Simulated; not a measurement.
# YLuN2: a trial structure relaxed, part 2 of 3

Aim: relax a trial structure of YLuN2 and see where it ends.

DFT PBE, scalar-relativistic, plane waves, PAW.

## (4) Final relaxation

The end of the coarse run is made exact in the group found at a tolerance of 0.06 Å and reduced to its primitive cell.

input.yaml reads:

```yaml
crystal:
  lattice:
    - [5.3313585705, 0.0, 0.0]
    - [-2.6656792853, 4.6170919588, 0.0]
    - [0.0, 0.0, 5.6616229039]
  atoms:
    - { symbol: "Y", position: [0.0, 0.0, 0.5] }
    - { symbol: Lu, position: [0.3333333333, 0.6666666667, 0.5] }
    - { symbol: "N", position: [0.0, 0.0, 0.1043356479] }
    - { symbol: "N", position: [0.0, 0.0, 0.8956643521] }
basis:
  ecutwfc: 420
kpoints:
  mp_grid: { grid: [12, 12, 8] }
hamiltonian:
  xc: pbe
scf:
  occupations: { method: gaussian, width: 0.1 }
output:
  forces: true
  stress: true
  eigenvalues: true
  write_density: true
  write_potential: true
  elf: true
  volumetric_format: npy
relax:
  adjacent_minimum: "off"
  f_tol: 0.01
  max_steps: 80
  cell: { stress_tol: 0.05 }
```

On the command line:

```console
dft run input.yaml --threads 1 --pin off --max-ram 2560MiB --backend cpu --events-out ev --progress --plain --runs-dir out
```

Standard output:

```text
Warning: RAYON_NUM_THREADS=1 ignored (pool sized by the plan → 1); use --threads N
Engine: dft, aarch64-unknown-linux-gnu
Pseudopotentials: kind: paw
Pseudopotential: Y, paw, valence charge 11, recommended cutoff 420 eV (normal), Y.paw
Pseudopotential: Lu, paw, valence charge 25, recommended cutoff 420 eV (normal), Lu.paw
Pseudopotential: N, paw, valence charge 5, recommended cutoff 420 eV (normal), N.paw
Functional definition: PBE
  parameter kappa = 0.804
  parameter beta = 0.06672455060314922
  exchange = pbe_x(kappa = kappa, mu = beta*pi^2/3)
  correlation = pbe_c(beta = beta)
Crystal: 4 atoms, lattice volume = 139.363 Å³
Basis set: ecut = 420 eV, 2653 PW (Γ), exchange–correlation on 72×72×80 points (8 copies of the dense FFT grid, shifted against one another)
Bands: 28, of which v1, the nominal top of the filled ones, is band 23 counted from 1 (22 counted from 0)
Symmetry: 12 space group operations
Space group: P-6m2 (ITA 187), of the structure as read, at distance tolerance 5.2e-5 Å
k-points: 95 of 1152 (time reversal used)
Non-local potential: Y, projectors of the file, l = 0: 3, l = 1: 2, l = 2: 2, l = 3: 1
Non-local potential: Lu, projectors of the file, l = 0: 3, l = 1: 2, l = 2: 2, l = 3: 3
Non-local potential: N, projectors of the file, l = 0: 2, l = 1: 2, l = 2: 1
PAW form: soft (Blöchl's): semilocal exchange-correlation on the pseudo side does not see the compensation charge
PAW one-centre angular grid: Y, 590 points (default); XC on 64 Gauss nodes
PAW one-centre angular grid: Lu, 590 points (default); XC on 64 Gauss nodes
PAW one-centre angular grid: N, 110 points (default); XC on 64 Gauss nodes
Initial density: superposition of atomic densities (neutral atoms: chi_scale 0, normalization atom), corrected by the library's trained network
Initial wavefunctions: pseudopotential atomic-orbital guess
Functional: x = pbe(κ = 0.804, μ = 0.2195149727645171), c = pbe(β = 0.06672455060314922)
SCF iter   1: F=—  HF=-19345.925591 eV  |F-HF|=—  |Δ(HF+E_count)|=         —  Δρ=5.78e-3  dr2=4.18e-2  ethr=1.77e-3  ⟨swp⟩=6.5  Hψ=13090  notcnv=0
preconditioner: auto → LDOS  [metal: Δε(μ)=0.002 eV  Ē_g=6.488 eV  σ=0.100 eV  W_gap=0.01  n_scr=22 (ndim 8)  ℏωp=16.6 eV  f_vac=0.236  D(μ)=5.80/eV (n_scr^D=58)  β→1.0]
SCF iter   2: F=—  HF=-19345.935661 eV  |F-HF|=—  |Δ(HF+E_count)|=   1.01e-2  Δρ=2.39e-3  dr2=9.56e-3  ethr=9.08e-5  ⟨swp⟩=2.2  Hψ=5985  notcnv=0  defer=29
SCF iter   3: F=—  HF=-19345.941546 eV  |F-HF|=—  |Δ(HF+E_count)|=   5.88e-3  Δρ=1.46e-3  dr2=2.89e-3  ethr=2.08e-5  ⟨swp⟩=2.0  Hψ=4831  notcnv=0  defer=29
SCF iter   4: F=—  HF=-19345.941199 eV  |F-HF|=—  |Δ(HF+E_count)|=   3.47e-4  Δρ=1.10e-3  dr2=1.38e-3  ethr=6.28e-6  ⟨swp⟩=3.0  Hψ=5355  notcnv=0  defer=29
SCF iter   5: F=—  HF=-19345.940975 eV  |F-HF|=—  |Δ(HF+E_count)|=   2.23e-4  Δρ=5.15e-4  dr2=3.85e-4  ethr=3.01e-6  ⟨swp⟩=2.0  Hψ=5430  notcnv=0  defer=28
SCF iter   6: F=—  HF=-19345.941047 eV  |F-HF|=—  |Δ(HF+E_count)|=   7.13e-5  Δρ=1.77e-4  dr2=5.55e-5  ethr=8.36e-7  ⟨swp⟩=2.2  Hψ=4169  notcnv=0  defer=28
SCF iter   7: F=—  HF=-19345.940954 eV  |F-HF|=—  |Δ(HF+E_count)|=   9.27e-5  Δρ=6.98e-5  dr2=9.78e-6  ethr=1.21e-7  ⟨swp⟩=2.0  Hψ=4712  notcnv=0  defer=28
SCF iter   8: F=—  HF=-19345.940953 eV  |F-HF|=—  |Δ(HF+E_count)|=   1.32e-6  Δρ=1.86e-5  dr2=7.42e-7  ethr=2.13e-8  ⟨swp⟩=2.0  Hψ=4695  notcnv=0  defer=28
SCF iter   9: F=-19345.940953 eV  HF=-19345.940953 eV  |F-HF|=3.44e-8  |Δ(HF+E_count)|=   1.61e-7  Δρ=7.23e-6  dr2=7.75e-8  ethr=2.17e-10  ⟨swp⟩=12.9  Hψ=26756  notcnv=0
SCF 1 converged in 9 iterations: F = -19345.940953 eV  dr2 = 7.75e-8
relax step   1: F+E_penalty+E_count = -19345.94095291 eV  Δ(F+E_penalty+E_count) = +0.000e0 eV  max|allowed force component| = 6.172e-2 eV/Å  Δτ_max = 0.0000 Å  P = +0.231 GPa  Ω = 139.363 Å³  (9 SCF iters, dr2 threshold 1.00e-7 eV, accepted)
Crystal: 4 atoms, lattice volume = 141.184 Å³
Basis set: ecut = 420 eV, 2761 PW (Γ), exchange–correlation on 72×72×80 points (8 copies of the dense FFT grid, shifted against one another)
Initial density: handed on by an earlier stage of this run
Initial wavefunctions: those handed on with the density
iter 1 solved again at ethr=2.94e-5 eV; its pass at ethr=3.10e-3 eV (dr2=1.35e-2 eV) is discarded
SCF iter   1: F=—  HF=-19345.946466 eV  |F-HF|=—  |Δ(HF+E_count)|=         —  Δρ=1.76e-3  dr2=1.38e-2  ethr=2.94e-5  ⟨swp⟩=2.0  Hψ=16586  notcnv=0
preconditioner: auto → LDOS  [metal: Δε(μ)=0.006 eV  Ē_g=6.421 eV  σ=0.100 eV  W_gap=0.03  n_scr=22 (ndim 8)  ℏωp=16.5 eV  f_vac=0.252  D(μ)=5.89/eV (n_scr^D=58)  β→1.0]
SCF iter   2: F=—  HF=-19345.944352 eV  |F-HF|=—  |Δ(HF+E_count)|=   2.11e-3  Δρ=4.94e-4  dr2=6.92e-4  ethr=2.94e-5  ⟨swp⟩=2.0  Hψ=3353  notcnv=0
SCF iter   3: F=—  HF=-19345.944960 eV  |F-HF|=—  |Δ(HF+E_count)|=   6.09e-4  Δρ=5.00e-4  dr2=2.65e-4  ethr=1.50e-6  ⟨swp⟩=2.9  Hψ=5910  notcnv=0
SCF iter   4: F=—  HF=-19345.944609 eV  |F-HF|=—  |Δ(HF+E_count)|=   3.51e-4  Δρ=1.75e-4  dr2=3.63e-5  ethr=5.76e-7  ⟨swp⟩=3.0  Hψ=5722  notcnv=0
SCF iter   5: F=—  HF=-19345.944492 eV  |F-HF|=—  |Δ(HF+E_count)|=   1.17e-4  Δρ=3.43e-5  dr2=3.02e-6  ethr=7.90e-8  ⟨swp⟩=2.2  Hψ=4865  notcnv=0
SCF iter   6: F=—  HF=-19345.944493 eV  |F-HF|=—  |Δ(HF+E_count)|=   4.90e-7  Δρ=1.52e-5  dr2=6.31e-7  ethr=8.70e-10  ⟨swp⟩=15.4  Hψ=32128  notcnv=0
SCF iter   7: F=-19345.944493 eV  HF=-19345.944493 eV  |F-HF|=1.66e-7  |Δ(HF+E_count)|=   4.72e-8  Δρ=8.07e-6  dr2=1.83e-7  ethr=8.70e-10  ⟨swp⟩=11.6  Hψ=23472  notcnv=0
SCF 2 converged in 7 iterations: F = -19345.944493 eV  dr2 = 1.83e-7
  Residual-converged pass: ⟨swp⟩=1.0  Hψ=3042  notcnv=0  max |occ|·‖R‖ = 7.0e-9 eV (tolerance 1.0e-8 eV)  dr2=1.83e-7  dr2_onsite=3.20e-8  max |Δocc| = 2.4e-11
relax step   2: F+E_penalty+E_count = -19345.94449253 eV  Δ(F+E_penalty+E_count) = -3.540e-3 eV  max|allowed force component| = 2.539e-2 eV/Å  Δτ_max = 0.0013 Å  P = +0.238 GPa  Ω = 141.184 Å³  energy of the carried Pulay correction = -1.579e-3 eV  (7 SCF iters, dr2 threshold 4.00e-7 eV, accepted)
Crystal: 4 atoms, lattice volume = 144.505 Å³
Basis set: ecut = 420 eV, 2797 PW (Γ), exchange–correlation on 72×72×80 points (8 copies of the dense FFT grid, shifted against one another)
iter 1 solved again at ethr=6.00e-5 eV; its pass at ethr=3.10e-3 eV (dr2=2.76e-2 eV) is discarded
SCF iter   1: F=—  HF=-19345.949296 eV  |F-HF|=—  |Δ(HF+E_count)|=         —  Δρ=2.48e-3  dr2=2.80e-2  ethr=6.00e-5  ⟨swp⟩=2.0  Hψ=17219  notcnv=0
preconditioner: auto → LDOS  [metal: Δε(μ)=0.006 eV  Ē_g=6.407 eV  σ=0.100 eV  W_gap=0.03  n_scr=22 (ndim 8)  ℏωp=16.3 eV  f_vac=0.257  D(μ)=6.57/eV (n_scr^D=58)  β→1.0]
SCF iter   2: F=—  HF=-19345.944680 eV  |F-HF|=—  |Δ(HF+E_count)|=   4.62e-3  Δρ=6.73e-4  dr2=1.35e-3  ethr=6.00e-5  ⟨swp⟩=2.4  Hψ=3892  notcnv=0
SCF iter   3: F=—  HF=-19345.945426 eV  |F-HF|=—  |Δ(HF+E_count)|=   7.46e-4  Δρ=4.28e-4  dr2=2.40e-4  ethr=2.94e-6  ⟨swp⟩=2.0  Hψ=4837  notcnv=0
SCF iter   4: F=—  HF=-19345.945278 eV  |F-HF|=—  |Δ(HF+E_count)|=   1.48e-4  Δρ=2.64e-4  dr2=8.73e-5  ethr=5.23e-7  ⟨swp⟩=3.0  Hψ=5887  notcnv=0
SCF iter   5: F=—  HF=-19345.945238 eV  |F-HF|=—  |Δ(HF+E_count)|=   3.93e-5  Δρ=9.51e-5  dr2=1.95e-5  ethr=1.90e-7  ⟨swp⟩=2.1  Hψ=4902  notcnv=0
SCF iter   6: F=—  HF=-19345.945155 eV  |F-HF|=—  |Δ(HF+E_count)|=   8.30e-5  Δρ=4.20e-5  dr2=4.57e-6  ethr=4.24e-8  ⟨swp⟩=2.0  Hψ=4594  notcnv=0
SCF iter   7: F=—  HF=-19345.945156 eV  |F-HF|=—  |Δ(HF+E_count)|=   5.19e-7  Δρ=1.99e-5  dr2=8.41e-7  ethr=9.94e-9  ⟨swp⟩=2.0  Hψ=4608  notcnv=0
SCF iter   8: F=-19345.945156 eV  HF=-19345.945156 eV  |F-HF|=1.89e-8  |Δ(HF+E_count)|=   1.52e-7  Δρ=7.45e-6  dr2=9.39e-8  ethr=4.34e-10  ⟨swp⟩=14.7  Hψ=30866  notcnv=0
SCF 3 converged in 8 iterations: F = -19345.945156 eV  dr2 = 9.39e-8
  Residual-converged pass: ⟨swp⟩=1.1  Hψ=3048  notcnv=0  max |occ|·‖R‖ = 7.1e-9 eV (tolerance 1.0e-8 eV)  dr2=9.39e-8  dr2_onsite=9.02e-9  max |Δocc| = 4.1e-11
relax step   3: F+E_penalty+E_count = -19345.94515577 eV  Δ(F+E_penalty+E_count) = -6.632e-4 eV  max|allowed force component| = 6.689e-2 eV/Å  Δτ_max = 0.0001 Å  P = +0.053 GPa  Ω = 144.505 Å³  energy of the carried Pulay correction = -4.407e-3 eV  (8 SCF iters, dr2 threshold 2.00e-7 eV, accepted)
[... 13 lines left out ...]
relax step   4: F+E_penalty+E_count = -19345.94448842 eV  Δ(F+E_penalty+E_count) = +6.674e-4 eV  max|allowed force component| = 4.145e-2 eV/Å  Δτ_max = 0.0006 Å  P = -0.000 GPa  Ω = 145.709 Å³  energy of the carried Pulay correction = -5.416e-3 eV  (7 SCF iters, dr2 threshold 2.80e-7 eV, accepted)
[... 10 lines left out ...]
relax step   5: F+E_penalty+E_count = -19345.94433325 eV  Δ(F+E_penalty+E_count) = +1.552e-4 eV  max|allowed force component| = 2.659e-3 eV/Å  Δτ_max = 0.0005 Å  P = +0.001 GPa  Ω = 145.922 Å³  energy of the carried Pulay correction = -5.594e-3 eV  (6 SCF iters, dr2 threshold 1.07e-7 eV, accepted)
[... 14 lines left out ...]
relax step   6: F+E_penalty+E_count = -19345.95231632 eV  Δ(F+E_penalty+E_count) = -7.983e-3 eV  max|allowed force component| = 1.385e-3 eV/Å  Δτ_max = 0.0000 Å  P = +0.078 GPa  Ω = 145.922 Å³  stress off target by 1.10e-1 GPa  SCF on the basis re-selected at this cell (its energy is not comparable with the rows above)  (9 SCF iters)
[... 14 lines left out ...]
relax step   7: F+E_penalty+E_count = -19345.95159041 eV  Δ(F+E_penalty+E_count) = +7.259e-4 eV  max|allowed force component| = 5.542e-5 eV/Å  Δτ_max = 0.0002 Å  P = +0.037 GPa  Ω = 147.569 Å³  energy of the carried Pulay correction = -1.505e-3 eV  (8 SCF iters, dr2 threshold 3.02e-8 eV, accepted)
[... 15 lines left out ...]
relax step   8: F+E_penalty+E_count = -19345.95060965 eV  Δ(F+E_penalty+E_count) = +9.808e-4 eV  max|allowed force component| = 3.225e-3 eV/Å  Δτ_max = 0.0003 Å  P = -0.005 GPa  Ω = 148.771 Å³  energy of the carried Pulay correction = -2.649e-3 eV  (10 SCF iters, accepted)
iter 1 solved again at ethr=2.67e-7 eV; its pass at ethr=3.10e-3 eV (dr2=1.23e-4 eV) is discarded
SCF iter   1: F=—  HF=-19345.953191 eV  |F-HF|=—  |Δ(HF+E_count)|=         —  Δρ=7.77e-5  dr2=1.60e-6  ethr=2.67e-7  ⟨swp⟩=3.9  Hψ=21567  notcnv=0
preconditioner: auto → LDOS  [metal: Δε(μ)=0.003 eV  Ē_g=6.400 eV  σ=0.100 eV  W_gap=0.02  n_scr=22 (ndim 8)  ℏωp=16.1 eV  f_vac=0.260  D(μ)=7.10/eV (n_scr^D=70)  β→1.0]
SCF iter   2: F=—  HF=-19345.953401 eV  |F-HF|=—  |Δ(HF+E_count)|=   2.09e-4  Δρ=2.18e-5  dr2=6.65e-7  ethr=3.48e-9  ⟨swp⟩=3.2  Hψ=6135  notcnv=0
SCF iter   3: F=—  HF=-19345.953399 eV  |F-HF|=—  |Δ(HF+E_count)|=   1.29e-6  Δρ=1.34e-5  dr2=1.73e-7  ethr=1.45e-9  ⟨swp⟩=2.0  Hψ=4861  notcnv=0
SCF iter   4: F=—  HF=-19345.953400 eV  |F-HF|=—  |Δ(HF+E_count)|=   6.33e-7  Δρ=3.94e-6  dr2=1.21e-8  ethr=3.77e-10  ⟨swp⟩=2.0  Hψ=4841  notcnv=0
SCF iter   5: F=—  HF=-19345.953400 eV  |F-HF|=—  |Δ(HF+E_count)|=   3.29e-7  Δρ=9.81e-7  dr2=1.52e-9  ethr=2.64e-11  ⟨swp⟩=2.0  Hψ=4765  notcnv=0
SCF iter   6: F=—  HF=-19345.953400 eV  |F-HF|=—  |Δ(HF+E_count)|=   1.13e-8  Δρ=2.32e-7  dr2=1.37e-10  ethr=3.31e-12  ⟨swp⟩=2.0  Hψ=4289  notcnv=0
SCF iter   7: F=-19345.953400 eV  HF=-19345.953400 eV  |F-HF|=3.64e-12  |Δ(HF+E_count)|=  1.71e-10  Δρ=8.13e-8  dr2=2.24e-11  ethr=1.00e-12  ⟨swp⟩=7.3  Hψ=16245  notcnv=0
SCF 9 converged in 7 iterations: F = -19345.953400 eV  dr2 = 2.24e-11
relax step   9: F+E_penalty+E_count = -19345.95340031 eV  Δ(F+E_penalty+E_count) = -2.791e-3 eV  max|allowed force component| = 3.646e-3 eV/Å  Δτ_max = 0.0000 Å  P = +0.007 GPa  Ω = 148.771 Å³  stress off target by 1.82e-2 GPa  SCF on the basis re-selected at this cell (its energy is not comparable with the rows above)  (7 SCF iters)
basis re-selected at this cell: Δ(F+E_penalty+E_count) = -2.791e-3 eV, ΔP = +0.012 GPa vs the last step (what re-selecting the basis moved, of the pressure what is left beyond the Pulay correction that the steps carried, after the strain that the cell walked since its last selection, with what the two solves' SCF thresholds leave and, on support functions, any second-order correction that the steps lacked; it is no measure of the basis error at this ecutwfc). This SCF's stress stands 1.82e-2 GPa from its target on what of the cell is left free (relax.cell.stress_tol is 5.00e-2 GPa) and its largest allowed force component is 3.65e-3 eV/Å (relax.f_tol is 1.00e-2 eV/Å): within both
SCF converged after 7 iterations
Free energy (F): -19345.953400 eV
Harris-Foulkes:  -19345.953400 eV  (|F-HF|=3.64e-12)
Internal energy: -19345.917920 eV  (E = F + TS)
E sigma→0 (E₀):  -19345.935660 eV
Entropy (-TS):   -0.035480 eV (-8.870 meV/atom)
Fermi energy:    4.193185 eV
--- Per-component energies (eV) ---
  E_band       = -509.372440
  E_kinetic    = 975.116019
  E_local      = -10929.868865  (includes V_loc(G=0)·N_el)
  E_nonlocal   = 724.597511
  E_hartree    = 4530.923974
  E_xc         = -504.373259
  E_vxc        = -600.129587  (∫ρ·V_xc dr)
  E_paw        = -10455.460340  (= ΣΔE_a)
  E_vpaw       = 259.064144  (= ΣTr[D̂ρ^β])
  E_aug_tail   = 0.000225  (compensation charges beyond the density's cutoff)
  E_ewald      = -3686.853185
  E_smearing   = -0.035480  (= −TS)
  E_closure    = -0.000000  (closes the sum)
  Σ components = -19345.953400   (vs F -19345.953400, Δ=0.00e0)
--- Forces (eV/Å), atoms counted from 1 ---
  atom   1  Y     -0.00000000    -0.00000000    -0.00000000
  atom   2  Lu     0.00000000     0.00000000     0.00000000
  atom   3  N     -0.00000000    -0.00000000    -0.00364599
  atom   4  N     -0.00000000    -0.00000000     0.00364599
  max |Σ_I F_I| component: 5.55e-17 eV/Å
--- Stress (GPa, compression-positive) ---
        0.018223       0.000000      -0.000000
        0.000000       0.018223      -0.000000
       -0.000000      -0.000000      -0.015022
  P = ⅓ Tr σ = 0.0071 GPa (0.071 kbar)
--- Band table (eV; the first three rows and the last of 95) ---
  k-point 0: bands = ["-53.5018", "-38.0354", "-24.3525", "-24.0683", "-24.0683", "-18.1998", "-18.1945", "-18.1945", "-17.8431", "-5.3384", "-3.1256", "-2.2768", "-2.2632", "-2.2632", "-2.2126", "-2.2126", "-2.1449", "-2.1405", "-2.1177", "-2.1177", "1.1897", "3.8587", "3.8587", "4.9516", "5.2323", "5.2323", "5.5327", "5.5327"]
  k-point 1: bands = ["-53.5018", "-38.0354", "-24.3525", "-24.0683", "-24.0683", "-18.3085", "-18.1944", "-18.1944", "-17.7186", "-5.5738", "-2.8425", "-2.2767", "-2.2632", "-2.2632", "-2.2164", "-2.2164", "-2.1449", "-2.1405", "-2.1316", "-2.1316", "1.2112", "3.9649", "3.9649", "4.9836", "5.2487", "5.2487", "5.5232", "5.5232"]
  k-point 2: bands = ["-53.5018", "-38.0354", "-24.3527", "-24.0683", "-24.0683", "-18.4655", "-18.1942", "-18.1942", "-17.5230", "-6.0078", "-2.2976", "-2.2660", "-2.2633", "-2.2633", "-2.2315", "-2.2315", "-2.1578", "-2.1578", "-2.1446", "-2.1405", "1.2621", "4.2457", "4.2457", "5.0780", "5.2919", "5.2919", "5.4884", "5.4884"]
  k-point 94: bands = ["-53.5018", "-38.0358", "-24.3524", "-24.0717", "-24.0607", "-18.6127", "-18.2089", "-18.1868", "-17.3200", "-6.4613", "-2.3024", "-2.2882", "-2.2611", "-2.2599", "-2.2542", "-2.2118", "-2.2062", "-2.1460", "-2.1400", "-1.6048", "2.6270", "3.6720", "4.0995", "4.7159", "4.8147", "5.4078", "5.4903", "5.8169"]
--- Relaxed structure (7 steps of the walk, 7 accepted, 2 SCFs on fresh bases) ---
  F+E_penalty+E_count = -19345.95340031 eV   max|allowed force component| = 3.646e-3 eV/Å   (the final SCF, on the basis selected at the relaxed cell)
  cell:  # Å, volume = 148.7706 Å³
    - [5.5086333646893495, 2.982731214400945e-11, -1.7707388301336356e-29]
    - [-2.7543166823705056, 4.77061643394061, -2.8324897861493597e-18]
    - [2.3134404492244498e-33, -3.47328777325321e-18, 5.661073949748803]
  atoms:
    - { symbol: Y, position: [-2.8648207922760133e-33, -1.1564823173717243e-17, 0.5] }
    - { symbol: Lu, position: [0.3333333333333333, 0.6666666666666666, 0.5] }
    - { symbol: N, position: [3.727575023033913e-22, -1.156407765871264e-17, 0.10430279112042422] }
    - { symbol: N, position: [-3.7275750230831447e-22, -1.156556868872185e-17, 0.8956972088795758] }
```

It took 8 min on 1 thread of Arm Neoverse V1, shared host; peak memory 0.61 GiB.

Relaxation path:

```
step  E - E(step 1) (eV/cell)  largest force component (eV/Å)  pressure (GPa)  volume (Å³)
   1                   0.0000                          0.0617            0.23       139.36
   2                  -0.0035                          0.0254            0.24       141.18
   3                  -0.0042                          0.0669            0.05       144.50
   4                  -0.0035                          0.0414            0.00       145.71
   5                  -0.0034                          0.0027            0.00       145.92
   6                  -0.0114                          0.0014            0.08       145.92
   7                  -0.0106                          0.0001            0.04       147.57
   8                  -0.0097                          0.0032            0.00       148.77
   9                  -0.0124                          0.0036            0.01       148.77
```

Step 1 is the start. Steps 6, 9 each repeat the geometry before them on a plane-wave basis chosen anew, so the energy can jump there without any move. The walk judges its steps with a correction for the finite basis (Pulay term) that this column leaves out, so accepted steps can climb here and lower ones be refused.

|  | before | after | change |
| --- | --- | --- | --- |
| a (Å) | 5.331 | 5.509 | +3.3 % |
| b (Å) | 5.331 | 5.509 | +3.3 % |
| c (Å) | 5.662 | 5.661 | 0.0 % |
| volume (Å³/atom) | 34.84 | 37.19 | +6.8 % |
| shortest distance (Å) | 1.181 | 1.181 | 0.0 % |
| space group (0.01 Å) | P-6m2 | P-6m2 | same |

Forces and stress were held to the start's 12 operations: a distortion of lower symmetry was not tested.

Density in a lattice plane of the grid's cell (edges 5.51 and 5.66 Å, at 1.000 of the third edge), which holds Y and N.

Ten even steps from '0' (0.00 e/Å³) to '9' (4.00 e/Å³):
```
984200000000000000000248
985200000000000000000258
985200000000000000000258
542100000000000000000124
211000000000000000000011
110000000000000000000001
221000000000000000000012
764210000000000000001246
997410000000000000001479
888520000000000000002588
997410000000000000001479
764210000000000000001246
221000000000000000000012
110000000000000000000001
211000000000000000000011
542100000000000000000124
985200000000000000000258
985200000000000000000258
984200000000000000000248
974100000000000000000147
```
Columns run along the first of these edges and rows up along the second, over one cell in 24 and 20 even steps from the bottom left corner. Atoms in the plane (fractional): Y at (1.00, 0.50), N at (0.00, 0.10), N at (1.00, 0.90).

ELF in the same plane.

Ten even steps from ' ' (0.00) to '@' (0.88):
```
==**####++--..                      ..--++####**
  ::##%%##++::..                  ..::++##%%##::
++##@@@@%%**--..                  ..--**%%@@@@##
@@@@@@@@##++::......................::++##@@@@@@
####**++==::....::::::::::::::::::....::==++**##
::............::------------------::............
****++--......::======------======::......--++**
@@@@@@##==....::======------======::....==##@@@@
##%%@@@@**::..::====----::----====::..::**@@@@%%
==**%%@@##--..::====----::----====::..--##@@%%**
##%%@@@@**::..::====----::----====::..::**@@@@%%
@@@@@@##==....::======------======::....==##@@@@
****++--......::======------======::......--++**
::............::------------------::............
####**++==::....::::::::::::::::::....::==++**##
@@@@@@@@##++::......................::++##@@@@@@
++##@@@@%%**--..                  ..--**%%@@@@##
  ::##%%##++::..                  ..::++##%%##::
==**####++--..                      ..--++####**
@@@@%%**==::..                      ..::==**%%@@
```
Columns run along the first of these edges and rows up along the second, over one cell in 24 and 20 even steps from the bottom left corner. Atoms in the plane (fractional): Y at (1.00, 0.50), N at (0.00, 0.10), N at (1.00, 0.90).

Both are smooth fields of the valence electrons: close to the nuclei they are not physical.

Outside the cores ELF peaks at 0.90 in the shell around N, 0.7 Å from N; 0.88 on the N–N line, 0.6 Å from N.

(Continued in part 3 of 3.)
